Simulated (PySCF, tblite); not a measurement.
# C6H12BBrO: geometry, infrared bands and NMR shifts

Wanted: the infrared bands and NMR shifts of C6H12BBrO (`B[C@@]1(C)CC[C@H](CBr)O1`), by calculation.

Programs: tblite 0.8.0 and PySCF 2.14.0, with density-fitted response routines of our own. Each step states its level of theory. These are calculated values for one molecule in the gas phase, unless marked as measured. Atoms count from 0, in the outputs and in this text.

### Step 1. The starting structure

21 atoms, charge 0, multiplicity 1; geometry from: force field or distance geometry start.

Bonds of the start (Å): B0–C1 1.58, C1–C2 1.49, C1–C3 1.51, C3–C4 1.52, C4–C5 1.51, C5–C6 1.50, C6–Br7 1.93, C5–O8 1.39, O8–C1 1.42, B0–H9 1.18, B0–H10 1.19, C2–H11 1.12, C2–H12 1.12, C2–H13 1.11, C3–H14 1.11, C3–H15 1.09, C4–H16 1.11, C4–H17 1.11, C5–H18 1.13, C6–H19 1.11, C6–H20 1.12.

### Step 2. Geometry optimisation with GFN2-xTB

The job: settings as JSON, then the geometry in Å.

```
{"job": {"kind": "relax", "xc": "GFN2-xTB", "basis": "xTB"}, "charge": 0, "multiplicity": 1}
B     -1.045900     1.112200     1.065700
C     -1.029100     0.034100    -0.084600
C     -2.410300    -0.456500    -0.336600
C     -0.305100     0.490100    -1.327300
C      1.138600     0.459900    -0.841400
C      1.022000    -0.272500     0.472100
C      2.216000    -1.136800     0.770600
Br     3.820700    -0.060100     0.854300
O     -0.159200    -0.991300     0.367500
H     -1.389200     2.235900     0.919300
H     -0.924700     0.718700     2.180400
H     -2.482100    -1.557000    -0.510400
H     -2.788000     0.101400    -1.232100
H     -3.059000    -0.181900     0.515500
H     -0.501500    -0.292200    -2.092500
H     -0.645200     1.477800    -1.635200
H      1.794200    -0.066700    -1.567100
H      1.457600     1.506600    -0.686500
H      0.927500     0.462500     1.326600
H      2.301500    -1.981900     0.059700
H      2.052400    -1.585300     1.781300
```

The run is started by

```console
$ OMP_NUM_THREADS=1 python probes_run.py task.json out
```

This one command runs all jobs of the session in turn.

The program printed:

```text
step      E/eV     max force
  0    -770.63146    1.961
  1    -770.83856    0.864
  2    -770.89949    0.495
  3    -770.94633    0.442
  4    -770.98922    0.406
  5    -771.01008    0.326
  6    -771.02604    0.299
  7    -771.04127    0.328
  8    -771.05456    0.325
  9    -771.06528    0.264
 10    -771.07526    0.201
 11    -771.08656    0.304
 12    -771.09891    0.291
 13    -771.11045    0.235
 14    -771.12164    0.236
 15    -771.13493    0.299
 16    -771.15008    0.297
 17    -771.16393    0.261
 18    -771.17490    0.216
 19    -771.18491    0.210
 20    -771.19614    0.267
 21    -771.20735    0.261
 22    -771.21538    0.181
 23    -771.22043    0.173
 24    -771.22455    0.153
 25    -771.22844    0.143
 26    -771.23188    0.133
 27    -771.23452    0.101
 28    -771.23654    0.099
 29    -771.23845    0.108
 30    -771.24067    0.119
 31    -771.24333    0.124
 32    -771.24631    0.168
 33    -771.24936    0.147
 34    -771.25245    0.160
 35    -771.25555    0.138
 36    -771.25866    0.140
 37    -771.26195    0.150
 38    -771.26536    0.121
 39    -771.26867    0.147
 40    -771.27200    0.150
 41    -771.27568    0.195
 42    -771.27903    0.169
 43    -771.28234    0.142
 44    -771.28497    0.099
 45    -771.28746    0.145
 46    -771.28928    0.138
 47    -771.29110    0.108
 48    -771.29240    0.085
 49    -771.29362    0.090
 50    -771.29449    0.077
 51    -771.29532    0.059
 52    -771.29592    0.054
 53    -771.29654    0.061
 54    -771.29708    0.057
 55    -771.29761    0.069
 56    -771.29815    0.075
 57    -771.29868    0.064
 58    -771.29913    0.059
 59    -771.29949    0.052
 60    -771.29984    0.042
 61    -771.30031    0.054
 62    -771.30091    0.056
 63    -771.30145    0.050
 64    -771.30183    0.041
 65    -771.30212    0.037
 66    -771.30236    0.034
 67    -771.30258    0.037
 68    -771.30275    0.036
 69    -771.30289    0.028
 70    -771.30300    0.023
 71    -771.30308    0.019
 72    -771.30313    0.017
 73    -771.30316    0.015
 74    -771.30320    0.016
 75    -771.30324    0.016
 76    -771.30328    0.014
 77    -771.30332    0.013
 78    -771.30335    0.019
 79    -771.30339    0.017
 80    -771.30344    0.018
 81    -771.30349    0.020
 82    -771.30356    0.018
 83    -771.30362    0.021
 84    -771.30367    0.017
 85    -771.30371    0.013
 86    -771.30373    0.012
 87    -771.30375    0.013
 88    -771.30377    0.013
 89    -771.30380    0.010
 90    -771.30382    0.015
 91    -771.30385    0.015
 92    -771.30389    0.020
 93    -771.30393    0.022
 94    -771.30397    0.015
 95    -771.30401    0.017
 96    -771.30404    0.022
 97    -771.30407    0.013
 98    -771.30410    0.013
 99    -771.30415    0.020
100    -771.30421    0.024
101    -771.30428    0.017
102    -771.30433    0.015
103    -771.30438    0.014
104    -771.30444    0.019
105    -771.30451    0.022
106    -771.30460    0.031
107    -771.30465    0.036
108    -771.30475    0.019
109    -771.30486    0.026
110    -771.30501    0.024
111    -771.30513    0.025
112    -771.30522    0.027
113    -771.30530    0.022
114    -771.30537    0.017
115    -771.30545    0.019
116    -771.30552    0.026
117    -771.30560    0.027
118    -771.30568    0.021
119    -771.30577    0.015
120    -771.30583    0.017
121    -771.30588    0.019
122    -771.30594    0.018
123    -771.30602    0.023
124    -771.30610    0.031
125    -771.30620    0.024
126    -771.30629    0.026
127    -771.30639    0.030
128    -771.30649    0.030
129    -771.30663    0.024
130    -771.30676    0.034
131    -771.30696    0.029
132    -771.30714    0.027
133    -771.30750    0.036
134    -771.30768    0.033
135    -771.30791    0.026
136    -771.30807    0.026
137    -771.30827    0.035
138    -771.30840    0.047
139    -771.30865    0.034
140    -771.30894    0.035
141    -771.30939    0.040
142    -771.30988    0.062
143    -771.31066    0.075
144    -771.31185    0.090
145    -771.31357    0.080
146    -771.31504    0.072
147    -771.31500    0.134
148    -771.31659    0.146
149    -771.31813    0.064
150    -771.31895    0.051
151    -771.32040    0.082
152    -771.32111    0.093
153    -771.32232    0.081
154    -771.32413    0.082
155    -771.32517    0.098
156    -771.32598    0.088
157    -771.32688    0.055
158    -771.32798    0.045
159    -771.32885    0.050
160    -771.32965    0.069
161    -771.33013    0.055
162    -771.33061    0.048
163    -771.33131    0.051
164    -771.33220    0.046
165    -771.33260    0.081
166    -771.33324    0.060
167    -771.33365    0.043
168    -771.33412    0.042
169    -771.33459    0.041
170    -771.33510    0.038
171    -771.33554    0.046
172    -771.33589    0.044
173    -771.33613    0.043
174    -771.33635    0.049
175    -771.33656    0.040
176    -771.33685    0.041
177    -771.33710    0.029
178    -771.33740    0.032
179    -771.33767    0.038
180    -771.33796    0.039
181    -771.33830    0.046
182    -771.33866    0.039
183    -771.33899    0.043
184    -771.33929    0.039
185    -771.33959    0.040
186    -771.33989    0.042
187    -771.34017    0.040
188    -771.34044    0.032
189    -771.34072    0.043
190    -771.34100    0.045
191    -771.34124    0.042
192    -771.34139    0.036
193    -771.34149    0.026
194    -771.34157    0.019
195    -771.34164    0.016
196    -771.34169    0.016
197    -771.34174    0.021
198    -771.34180    0.023
199    -771.34188    0.025
200    -771.34198    0.025
201    -771.34210    0.027
202    -771.34225    0.036
203    -771.34245    0.042
204    -771.34274    0.046
205    -771.34318    0.048
206    -771.34381    0.060
207    -771.34447    0.061
208    -771.34510    0.056
209    -771.34572    0.043
210    -771.34598    0.094
211    -771.34606    0.051
212    -771.34659    0.028
213    -771.34681    0.039
214    -771.34702    0.032
215    -771.34712    0.014
216    -771.34716    0.014
217    -771.34718    0.013
218    -771.34720    0.010
219    -771.34721    0.006
```

The steps of the relaxation: (not every step is listed)

```csv
step,energy from step 0 (eV),largest force (eV/Å)
0,0.0000,1.9606
1,-0.2071,0.8638
2,-0.2680,0.4951
3,-0.3149,0.4422
4,-0.3578,0.4056
5,-0.3786,0.3261
6,-0.3946,0.2994
7,-0.4098,0.3278
8,-0.4231,0.3253
28,-0.6051,0.0995
48,-0.6609,0.0846
68,-0.6713,0.0357
88,-0.6723,0.0135
108,-0.6733,0.0193
128,-0.6750,0.0301
148,-0.6851,0.1458
168,-0.7027,0.0423
188,-0.7090,0.0323
208,-0.7136,0.0556
214,-0.7156,0.0319
215,-0.7157,0.0145
216,-0.7157,0.0144
217,-0.7157,0.0135
218,-0.7157,0.0100
219,-0.7158,0.0064
```

Distances of close pairs at the start and the end, largest changes first:

```csv
bond,before (Å),after (Å),change (Å)
C1–C3,1.509,1.557,+0.048
C1–C2,1.487,1.534,+0.047
C2–H12,1.121,1.086,-0.034
C5–H18,1.131,1.097,-0.034
C1–O8,1.419,1.448,+0.030
C6–H20,1.118,1.089,-0.029
C5–C6,1.504,1.532,+0.028
C2–H11,1.116,1.089,-0.028
```

The next job starts from the end point, and lists it.

### Step 3. Vibrational analysis with GFN2-xTB

The job: settings as JSON, then the geometry in Å.

```
{"job": {"kind": "ir", "xc": "GFN2-xTB", "basis": "xTB"}, "charge": 0, "multiplicity": 1}
B     -1.759308     1.630356     0.589354
C     -0.987776     0.297243     0.206674
C     -1.903897    -0.894267    -0.101559
C     -0.123994     0.665789    -1.035467
C      1.274929     0.858250    -0.457594
C      1.273118    -0.096038     0.738598
C      1.686374    -1.521096     0.355829
Br     3.587577    -1.617934    -0.031765
O     -0.044513    -0.107707     1.228273
H     -2.763289     1.874071     0.048085
H     -1.282466     2.378673     1.344124
H     -1.321280    -1.766403    -0.394287
H     -2.591090    -0.638948    -0.903404
H     -2.477292    -1.151690     0.785160
H     -0.143828    -0.151580    -1.758344
H     -0.486558     1.565184    -1.531296
H      2.063439     0.630251    -1.172898
H      1.405596     1.882116    -0.107370
H      1.924892     0.250851     1.550500
H      1.167031    -1.867672    -0.536458
H      1.493416    -2.202505     1.183373
```

The program printed:

```text
mode    cm-1     km/mol
  1      45.0      0.33
  2      64.9      4.16
  3     122.6      5.30
  4     150.5      1.22
  5     165.6      5.81
  6     203.7      0.09
  7     207.3      4.18
  8     256.7      1.85
  9     335.3      7.86
 10     350.1      2.34
 11     385.9      2.06
 12     438.9      9.24
 13     576.5      4.87
 14     624.8     15.16
 15     708.5      7.96
 16     769.4      5.02
 17     796.7     59.84
 18     808.6    119.43
 19     827.9      2.40
 20     871.0      3.42
 21     908.0     24.79
 22     929.1      2.19
 23     945.4      0.59
 24    1003.9      9.24
 25    1032.7      2.45
 26    1047.9     16.62
 27    1079.8     40.13
 28    1101.8     45.46
 29    1112.8     43.78
 30    1129.8      2.38
 31    1148.8     20.60
 32    1168.4     43.20
 33    1190.5     10.38
 34    1223.4     18.73
 35    1227.8      1.84
 36    1267.4      3.67
 37    1284.4      5.78
 38    1303.6      0.11
 39    1332.1      4.35
 40    1394.9      5.06
 41    1434.8      7.41
 42    1472.3      2.19
 43    1481.4      1.55
 44    1489.3      5.14
 45    1503.5      1.26
 46    2667.8     77.93
 47    2716.8     97.53
 48    2910.4     37.75
 49    2968.6     20.52
 50    2999.1      2.11
 51    3002.2     27.03
 52    3004.3      6.24
 53    3006.9     27.69
 54    3014.1     57.58
 55    3016.0     20.74
 56    3043.9     31.74
 57    3047.6     17.37
```

Which atoms move in the most intense modes:

```csv
cm⁻¹,km/mol,atoms
797,59.8,"H9 31 %, H10 28 %, B0 22 %"
809,119.4,"H10 33 %, H9 32 %, B0 27 %"
1102,45.5,"C1 38 %, H12 10 %"
1113,43.8,"H18 18 %, H15 14 %, C5 10 %"
1168,43.2,"H9 16 %, H10 14 %"
2668,77.9,"H9 64 %, H10 32 %"
2717,97.5,"H10 60 %, H9 28 %, B0 11 %"
3014,57.6,H11 87 %
```

### Step 4. NMR shieldings: PBE0/pcSseg-1

Settings changed since step 3:

```diff
@@ -1,2 +1,2 @@
-{"job": {"kind": "ir", "xc": "GFN2-xTB", "basis": "xTB"}, "charge": 0, "multiplicity": 1}
+{"job": {"kind": "nmr", "xc": "PBE0", "basis": "pcSseg-1"}, "charge": 0, "multiplicity": 1}
 B     -1.759308     1.630356     0.589354
```

With the program's defaults for keys left out, this is: GIAO PBE0/pcSseg-1 NMR shielding, non-relativistic, gas phase.

The program printed:

```text
coarse grid: 78440 points
cycle   1  E = -2908.9622945761  dE = -2.084e-01  |g| = 8.931e-01  |ddm| = 4.042e+00
cycle   2  E = -2908.8926515012  dE =  6.964e-02  |g| = 9.311e-01  |ddm| = 1.474e+00
cycle   3  E = -2909.0278966620  dE = -1.352e-01  |g| = 2.911e-01  |ddm| = 1.228e+00
cycle   4  E = -2909.0421973291  dE = -1.430e-02  |g| = 5.290e-02  |ddm| = 2.636e-01
cycle   5  E = -2909.0426937301  dE = -4.964e-04  |g| = 1.491e-02  |ddm| = 5.234e-02
cycle   6  E = -2909.0427453951  dE = -5.167e-05  |g| = 2.923e-03  |ddm| = 1.491e-02
cycle   7  E = -2909.0427470171  dE = -1.622e-06  |g| = 9.899e-04  |ddm| = 3.753e-03
final grid: 167208 points
cycle   8  E = -2909.0426353759  dE = -1.312e-07  |g| = 1.201e-03  |ddm| = 4.098e-03
cycle   9  E = -2909.0426351574  dE =  2.185e-07  |g| = 1.541e-03  |ddm| = 2.463e-03
cycle  10  E = -2909.0426357137  dE = -5.563e-07  |g| = 8.447e-05  |ddm| = 1.391e-03
cycle  11  E = -2909.0426357151  dE = -1.412e-09  |g| = 1.954e-05  |ddm| = 9.894e-05
cycle  12  E = -2909.0426357152  dE = -4.593e-11  |g| = 9.267e-06  |ddm| = 2.276e-05
converged SCF energy = -2909.0426357152

GIAO shielding tensors (ppm)
atom      isotropic    diamagn.    paramagn.     s11        s22        s33       span
  0 B       13.915     192.915    -179.000    -53.612    -25.074    120.431    174.043
  1 C       95.067     245.875    -150.808     49.610     92.926    142.664     93.053
  2 C      156.111     245.779     -89.668    133.798    154.156    180.380     46.582
  3 C      156.097     250.254     -94.157    118.402    162.894    186.996     68.594
  4 C      151.963     250.733     -98.770    127.032    161.271    167.586     40.554
  5 C      100.566     243.869    -143.303     63.441     83.768    154.489     91.048
  6 C      141.508     247.047    -105.539    111.380    143.327    169.816     58.436
  7 Br    2380.939    3121.647    -740.707   1968.869   2143.196   3030.753   1061.884
  8 O      221.564     399.751    -178.188    149.151    252.193    263.348    114.197
  9 H       24.259      30.554      -6.295     16.567     27.694     28.515     11.948
 10 H       24.199      30.759      -6.560     15.944     26.913     29.740     13.796
 11 H       30.704      30.772      -0.069     26.027     31.887     34.197      8.170
 12 H       30.250      29.939       0.311     25.792     27.533     37.426     11.634
 13 H       29.790      29.325       0.464     25.962     26.908     36.499     10.537
 14 H       30.206      32.272      -2.066     26.189     28.756     35.673      9.484
 15 H       30.114      31.655      -1.541     25.869     28.245     36.229     10.360
 16 H       29.338      30.397      -1.058     23.475     29.851     34.689     11.215
 17 H       29.862      31.629      -1.767     24.661     27.787     37.138     12.477
 18 H       27.123      30.389      -3.266     22.171     28.374     30.823      8.652
 19 H       28.518      30.012      -1.495     21.795     28.354     35.404     13.609
 20 H       28.228      29.079      -0.851     20.916     29.244     34.524     13.609
```

Run time: 1.7 min. Hardware: 1 thread of Arm Neoverse N1, shared host; peak memory 1.1 GiB.

The references, computed at this level on geometries of the same kind, shield at (ppm): 1H TMS 31.72, 13C TMS 186.9, 17O H2O 336.1, 11B BF3·OEt2 100.1, 79Br HBr 2622. Their shielding less the atom's gives the shift. The references are single molecules in the gas phase, so shifts against H2O, NH3, PH3, H3PO4 or CFCl3 are not on the usual liquid scales and can be off by tens of ppm. Atoms listed in one row are averaged.

```csv
atoms,environment,σ (ppm),δ (ppm),δ scaled to CDCl3
C1,fully substituted sp3 carbon bonded to B and O,95.1,91.9,87.7
C5,sp3 CH bonded to O,100.6,86.4,82.4
C6,sp3 CH2 bonded to Br,141.5,45.4,27.6
C4,sp3 CH2 in a ring,152.0,35.0,32.2
C3,sp3 CH2 in a ring,156.1,30.8,28.2
C2,methyl carbon,156.1,30.8,28.2
"H9, H10",hydrogen on a boron bonded to C,24.23,7.49,–
H18,hydrogen on an sp3 CH bonded to O,27.12,4.59,4.44
H20,hydrogen on an sp3 CH2 bonded to Br,28.23,3.49,3.39
H19,hydrogen on an sp3 CH2 bonded to Br,28.52,3.20,3.12
H16,hydrogen on an sp3 CH2 in a ring,29.34,2.38,2.35
H17,hydrogen on an sp3 CH2 in a ring,29.86,1.86,1.85
H15,hydrogen on an sp3 CH2 in a ring,30.11,1.60,1.62
H14,hydrogen on an sp3 CH2 in a ring,30.21,1.51,1.53
"H11, H12, H13",hydrogen on a methyl carbon,30.25,1.47,1.49
B0,"boron bonded to C, 2 H",13.9,86.2,–
Br7,bromine bonded to C,2381,241,–
O8,ether oxygen,221.6,114.5,–
```

The scaled column applies a straight-line fit of computed shieldings to shifts measured in CDCl3, with any fitted terms for Cl, Br or S neighbours (root-mean-square error 0.16 ppm for H, 1.9 ppm for C).

Charges from the same density, by scheme (e):

```csv
atoms,Mulliken,IAO,Hirshfeld,ESP fit
B0,0.24,0.07,0.16,0.37
C1,-0.23,0.09,0.02,0.34
C2,-0.14,-0.41,-0.13,-0.47
C3,-0.22,-0.26,-0.06,0.01
C4,-0.18,-0.28,-0.08,-0.38
C5,0.04,0.09,0.04,0.41
C6,-0.15,-0.31,-0.06,-0.67
Br7,-0.18,-0.08,-0.05,-0.09
O8,-0.50,-0.41,-0.14,-0.52
```

Mayer bond orders: B0–C1 0.93, C1–C2 1.03, C1–C3 0.97, C3–C4 1.02, C4–C5 1.01, C5–C6 0.96, C6–Br7 0.99, C5–O8 0.94, O8–C1 0.82.

Ring of atoms C1, C3, C4, C5, O8: NICS(0) -7.2, NICS(1) -3.0, NICS(1)zz -5.5 ppm (means of both faces).

### Step 5. Results

| quantity | value |
| --- | --- |
| strongest single infrared mode (GFN2-xTB) | 809 cm⁻¹, 119 km/mol |
| zero-point energy (GFN2-xTB) | 106.2 kcal/mol |
| 13C shifts against TMS (PBE0/pcSseg-1) | 91.9, 86.4, 45.4, 35.0, 30.8, 30.8 ppm |
| 1H shifts against TMS (PBE0/pcSseg-1, means over atoms taken as alike) | 7.49, 4.59, 3.49, 3.20, 2.38, 1.86, 1.60, 1.51, 1.47 ppm |
| 11B shifts against BF3·OEt2 (PBE0/pcSseg-1) | 86.2 ppm |
| 79Br shifts against HBr (PBE0/pcSseg-1) | 241 ppm |
| 17O shifts against H2O (PBE0/pcSseg-1) | 114.5 ppm |

Relaxing lowered the energy by 0.716 eV in 219 steps; the close pair that moved most is C1–C3, from 1.509 to 1.557 Å. No mode is imaginary among the 57: a minimum at this level. The strongest single mode, at 809 cm⁻¹, is spread over several atoms, H10, H9, B0 among them. GFN2-xTB is a fitted tight-binding method: band positions and strengths are rough. Its intensities can rank the bands wrongly. C6 stands next to heavy halogen, whose spin-orbit shielding this run leaves out, so the computed shift lies too far downfield, most of all for carbon beside Br or I. The most deshielded carbon is C1 (fully substituted sp3 carbon bonded to B and O), at 91.9 ppm: pulled downfield by the heteroatom. At PBE0/pcSseg-1: The largest span, 1062 ppm, is at Br7, where the paramagnetic term is -741 ppm. Spin-orbit coupling is left out, which matters for shieldings and couplings at and beside the heavy atoms.
